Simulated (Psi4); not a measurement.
# HF/STO-3G run of BPH3F3 (SMILES [BH3-][P+](F)(F)F)

Aim: the energy change on altering one bond length of BPH3F3 at HF/STO-3G, from 2 runs. 

The calculation is run with Psi4 1.11.

2 further runs of the same task are left out: 2 set aside as unsound or not needed.

### 1 Starting point

BPH3F3 has 8 atoms, charge 0, and is taken as a singlet. SMILES: `[BH3-][P+](F)(F)F`. The shape is that of a PBE0-D4/def2-TZVP optimisation.

Bond lengths: B1–P2 1.835 Å, P2–F3 1.542 Å, P2–F4 1.542 Å, P2–F5 1.542 Å, B1–H6 1.207 Å, B1–H7 1.207 Å, B1–H8 1.207 Å. Some angles: B1–P2–F3 117.7°, B1–P2–F4 117.7°, B1–P2–F5 117.7°, F3–P2–F4 100.1°, F3–P2–F5 100.1°, F4–P2–F5 100.1°, P2–B1–H6 102.9°, P2–B1–H7 102.9°, P2–B1–H8 102.9°, H6–B1–H7 115.1°.

### 2 Energy and forces at HF/STO-3G

Input file run_ase.py:

```python
import numpy as np
from ase.calculators.psi4 import Psi4
from ase import Atoms

mol = Atoms(['B', 'P', 'F', 'F', 'F', 'H', 'H', 'H'], positions=[
    [-0.079940, 0.958130, 0.502960],
    [0.055250, -0.662160, -0.347680],
    [0.301370, -1.910790, 0.523410],
    [-1.155920, -1.141880, -1.173150],
    [1.178770, -0.833130, -1.390240],
    [-1.022770, 0.798330, 1.239980],
    [-0.266070, 1.727350, -0.408780],
    [0.989320, 1.064150, 1.053500],
])
calc = Psi4(atoms=mol, method='scf', basis='STO-3G', memory='2200MB', num_threads=1, charge=0, multiplicity=1, label='psi4-calc', reference='rhf')
calc.psi4.set_options({'puream': True, 'e_convergence': 1e-09, 'd_convergence': 1e-08, 'scf_type': 'pk'})
mol.calc = calc

forces = mol.get_forces()
print(f'energy: {mol.get_potential_energy():.6f} eV')
print('forces / eV A^-1')
print(np.round(forces, 5))
```

Started as:

```console
$ python run_ase.py
```

psi4-calc.dat:

```text
[...]
  Running in c1 symmetry.
[...]
  Nuclear repulsion =  269.858079594122216
[...]
  Multiplicity = 1
[...]
  Nalpha       = 25
  Nbeta        = 25
[...]
    Number of basis functions: 32
[...]
   @RHF iter   1:  -656.93926494761797   -2.17571e+00   1.34139e-02 ADIIS/DIIS
[...]
   @RHF iter  10:  -657.10266136625000   -1.13687e-12   4.82588e-09 DIIS
[...]
    Orbital Energies [Eh]
    ---------------------
    Doubly Occupied:
       1A    -79.293912     2A    -25.977193     3A    -25.976831
       4A    -25.976830     5A     -7.575203     6A     -7.313717
       7A     -5.401847     8A     -5.401847     9A     -5.400641
      10A     -1.635699    11A     -1.565160    12A     -1.565159
      13A     -0.866489    14A     -0.724968    15A     -0.669720
      16A     -0.669720    17A     -0.585312    18A     -0.564679
      19A     -0.564678    20A     -0.541263    21A     -0.523060
      22A     -0.523060    23A     -0.408569    24A     -0.408560
      25A     -0.391495
[...]
  @RHF Final Energy:  -657.10266136625000
   => Energetics <=
    Nuclear Repulsion Energy =            269.8580795941222163
    One-Electron Energy =               -1452.8702546867375531
    Two-Electron Energy =                 525.9095137263652759
    Total Energy =                       -657.1026613662500040
[...]
 Multipole Moments:
 ------------------------------------------------------------------------------------
     Multipole            Electronic (a.u.)      Nuclear  (a.u.)        Total (a.u.)
 ------------------------------------------------------------------------------------
 L = 1.  Multiply by 2.5417464519 to convert [e a0] to [Debye]
 Dipole X            :          0.5303022           -0.4372120            0.0930903
 Dipole Y            :         -6.3557135            5.2400376           -1.1156760
 Dipole Z            :         -3.3369060            2.7510784           -0.5858277
 Magnitude           :                                                    1.2635635
[...]
  -Total Gradient:
     Atom            X                  Y                   Z
    ------   -----------------  -----------------  -----------------
       1        0.004469626717    -0.053547559777    -0.028137334564
       2        0.002677869293    -0.032075724206    -0.016819922639
       3       -0.009767726227     0.050648123440    -0.033016152418
       4        0.047127517034     0.020624031630     0.033222861256
       5       -0.044023574045     0.008570853795     0.041699222344
       6       -0.024625297235    -0.008633668305     0.017230735220
       7       -0.004567266912     0.016000537597    -0.026467774282
       8        0.028708851377    -0.001586594176     0.012288365084
[...]
```

The script printed:

```text
energy: -17880.674176 eV
forces / eV A^-1
[[-0.22984  2.75353  1.44688]
 [-0.1377   1.6494   0.86492]
 [ 0.50228 -2.60443  1.69776]
 [-2.42339 -1.06053 -1.70839]
 [ 2.26378 -0.44073 -2.14426]
 [ 1.26628  0.44396 -0.88604]
 [ 0.23486 -0.82278  1.36103]
 [-1.47627  0.08159 -0.63189]]
```

Wall time 3.3 s (1 thread of Intel Xeon Platinum 8259CL at 2.50GHz (Skylake/Cascade Lake), shared host); peak memory 0.19 GiB.

### 3 The distorted shape: a single-point energy at HF/STO-3G

Input file calc.py:

```python
import psi4

psi4.set_memory('2200 MB')
psi4.set_num_threads(1)
psi4.set_output_file('output.dat', False)

m = psi4.geometry("""
0 1
B
P 1 1.834994
F 2 1.542222 1 117.6987
F 2 1.542227 3 100.12586 1 -128.84125
F 2 2.3133 3 100.126 4 -102.31651
H 1 1.207337 2 102.92326 3 -60.01517
H 1 1.207317 6 115.14661 2 111.18907
H 1 1.207332 7 115.14737 6 -137.6349
symmetry c1
no_reorient
no_com
""")

psi4.set_options({
    'basis': 'STO-3G',
    'puream': True,
    'e_convergence': 1e-09,
    'd_convergence': 1e-08,
    'scf_type': 'pk',
})

e, wfn = psi4.energy("hf", molecule=m, return_wfn=True)
psi4.oeprop(wfn, "LOWDIN_CHARGES", "MAYER_INDICES", "DIPOLE")
print(f'hf energy: {e:.10f} Eh')
```

Started as:

```console
$ python calc.py
```

output.dat:

```text
[...]
  Running in c1 symmetry.
[...]
  Nuclear repulsion =  244.571848191803156
[...]
  Multiplicity = 1
[...]
  Nalpha       = 25
  Nbeta        = 25
[...]
    Number of basis functions: 32
[...]
   @RHF iter   1:  -656.59579617654549   -2.32762e+00   1.46494e-02 ADIIS/DIIS
[...]
   @RHF iter  13:  -656.94045667060891   -1.02318e-12   3.63169e-09 DIIS
[...]
    Orbital Energies [Eh]
    ---------------------
    Doubly Occupied:
       1A    -79.229061     2A    -25.997726     3A    -25.997500
       4A    -25.921934     5A     -7.520551     6A     -7.319506
       7A     -5.346572     8A     -5.345636     9A     -5.344400
      10A     -1.618164    11A     -1.570938    12A     -1.417820
      13A     -0.858478    14A     -0.700851    15A     -0.642788
      16A     -0.635787    17A     -0.586292    18A     -0.561900
      19A     -0.540613    20A     -0.482911    21A     -0.481351
      22A     -0.450436    23A     -0.409939    24A     -0.406641
      25A     -0.324283
[...]
  @RHF Final Energy:  -656.94045667060891
   => Energetics <=
    Nuclear Repulsion Energy =            244.5718481918031557
    One-Electron Energy =               -1403.6004565529515276
    Two-Electron Energy =                 502.0881516905395188
    Total Energy =                       -656.9404566706089099
[...]
 Multipole Moments:
 ------------------------------------------------------------------------------------
     Multipole            Electronic (a.u.)      Nuclear  (a.u.)        Total (a.u.)
 ------------------------------------------------------------------------------------
 L = 1.  Multiply by 2.5417464519 to convert [e a0] to [Debye]
 Dipole X            :         -0.1808846            0.3494677            0.1685831
 Dipole Y            :          0.1045776           -0.2018290           -0.0972514
 Dipole Z            :          7.3560702           -6.1463388            1.2097314
 Magnitude           :                                                    1.2252870
[...]
```

The script printed:

```text
hf energy: -656.9404566706 Eh
```

Wall time 2.3 s (1 thread of Intel Xeon Platinum 8259CL at 2.50GHz (Skylake/Cascade Lake), shared host); peak memory 0.18 GiB.

### 4 Summary of results

At HF/STO-3G:

```
                                                         quantity          value
                                        first shape: total energy  -657.10266 Eh
                                       first shape: dipole moment         3.21 D
                                         first shape: HOMO energy      -10.65 eV
                                         first shape: LUMO energy       10.26 eV
                                       first shape: HOMO–LUMO gap       20.91 eV
                            first shape: largest force on an atom     3.149 eV/Å
                                    distorted shape: total energy  -656.94046 Eh
                                   distorted shape: dipole moment         3.11 D
                                     distorted shape: HOMO energy       -8.82 eV
                                     distorted shape: LUMO energy        2.44 eV
                                   distorted shape: HOMO–LUMO gap       11.26 eV
energy change with the P2–F5 bond stretched from 1.542 to 2.313 Å       4.414 eV
```

In words: With the P2–F5 bond stretched from 1.542 to 2.313 Å the energy rises by 4.41 eV (102 kcal/mol). The first shape isn't relaxed at this level, so the change isn't measured from a minimum. The minimal basis adds a large error of its own. The largest force (first shape) is 3.15 eV/Å: the shape isn't a stationary point for this species at this level.
